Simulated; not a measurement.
**Si2GeC3: one candidate of a structure search**

Where does this trial cell of Si2GeC3 go when cell and atoms are let free?

Computed with an electronic-structure code (DFT PBE, scalar-relativistic, plane waves, PAW, unless a step's input says otherwise).

## (1) Starting point

Symmetry: P6/mmm, No. 191, hexagonal system. Conventional cell: a = 4.492 Å, b = 4.492 Å, c = 9.022 Å, α = 90.00°, β = 90.00°, γ = 120.00°. Si (site symmetry -6m2) is surrounded by 3 Si at 2.59 Å and 3 Ge at 2.59 Å. Ge (site symmetry 6/mmm) is surrounded by 6 Si at 2.59 Å. Around C (site symmetry -6m2) lie 6 C at 2.59 Å. C (site symmetry 6/mmm) is surrounded by 6 C at 2.59 Å.

Structure file:

```
CELL_PARAMETERS angstrom
4.49237 0.00000 0.00000
-2.24618 3.89050 0.00000
0.00000 0.00000 9.02190
ATOMIC_POSITIONS crystal
Si 0.33333 0.66667 0.50000
Si 0.66667 0.33333 0.50000
Ge 0.00000 0.00000 0.50000
C 0.33333 0.66667 0.00000
C 0.66667 0.33333 0.00000
C 0.00000 0.00000 0.00000
```

The cell is invented: random cell by space group and Wyckoff sites (P6/mmm, No. 191). Its size is a rough estimate.

## (2) The guess as it stands, on a coarse mesh

input.yaml

```yaml
crystal:
  lattice:
    - [4.49236617, 0.0, 0.0]
    - [-2.24618308, 3.89050322, 0.0]
    - [0.0, 0.0, 9.02190183]
  atoms:
    - { symbol: Si, position: [0.33333333, 0.66666667, 0.5] }
    - { symbol: Si, position: [0.66666667, 0.33333333, 0.5] }
    - { symbol: Ge, position: [0.0, 0.0, 0.5] }
    - { symbol: C, position: [0.33333333, 0.66666667, 0.0] }
    - { symbol: C, position: [0.66666667, 0.33333333, 0.0] }
    - { symbol: C, position: [0.0, 0.0, 0.0] }
basis:
  ecutwfc: 420
kpoints:
  mp_grid: { grid: [6, 6, 2] }
hamiltonian:
  xc: pbe
scf:
  occupations: { method: gaussian, width: 0.1 }
  lower_state_search: "off"
output:
  forces: true
  stress: true
  eigenvalues: true
```

Command:

```console
> dft run input.yaml --threads 1 --pin off --max-ram 2560MiB --backend cpu --events-out ev --progress --plain --runs-dir out
```

What it wrote (excerpt; [...] marks lines left out):

```text
[...]
SCF converged after 10 iterations
Free energy (F): -6298.600400 eV
[...]
E sigma→0 (E₀):  -6298.591516 eV
Entropy (-TS):   -0.017766 eV (-2.961 meV/atom)
Fermi energy:    1.689728 eV
[...]
--- Forces (eV/Å), atoms counted from 1 ---
  atom   1  Si    -0.00000000    -0.00000000     0.00000000
  atom   2  Si    -0.00000000     0.00000000     0.00000000
  atom   3  Ge     0.00000000     0.00000000     0.00000000
  atom   4  C     -0.00000000     0.00000000     0.00000000
  atom   5  C      0.00000000    -0.00000000     0.00000000
  atom   6  C      0.00000000     0.00000000     0.00000000
[...]
--- Stress (GPa, compression-positive) ---
      -11.777821      -0.000000       0.000000
        0.000000     -11.777821       0.000000
        0.000000       0.000000      -0.938025
  P = ⅓ Tr σ = -8.1646 GPa (-81.646 kbar)
--- Band table (eV; the first three rows and the last of 14) ---
  k-point 0: bands = ["-23.1806", "-23.1806", "-23.1538", "-23.1375", "-23.1375", "-10.6760", "-9.1760", "-4.7476", "-4.7465", "-1.7517", "-1.4332", "-1.1814", "-1.1814", "-0.9776", "-0.9776", "-0.7141", "0.2109", "0.6225", "0.6225", "0.6233", "0.6233", "3.1470", "3.1480"]
[...]
```

It took 4 s on 1 thread of Arm Neoverse V1, shared host; peak memory 0.38 GiB.

The probe gives pressure -8.2 GPa, largest force 0.00 eV/Å, gap on this mesh none (metal). A guess like this is first relaxed loosely on the coarse mesh.

[end of part 1 of 4]
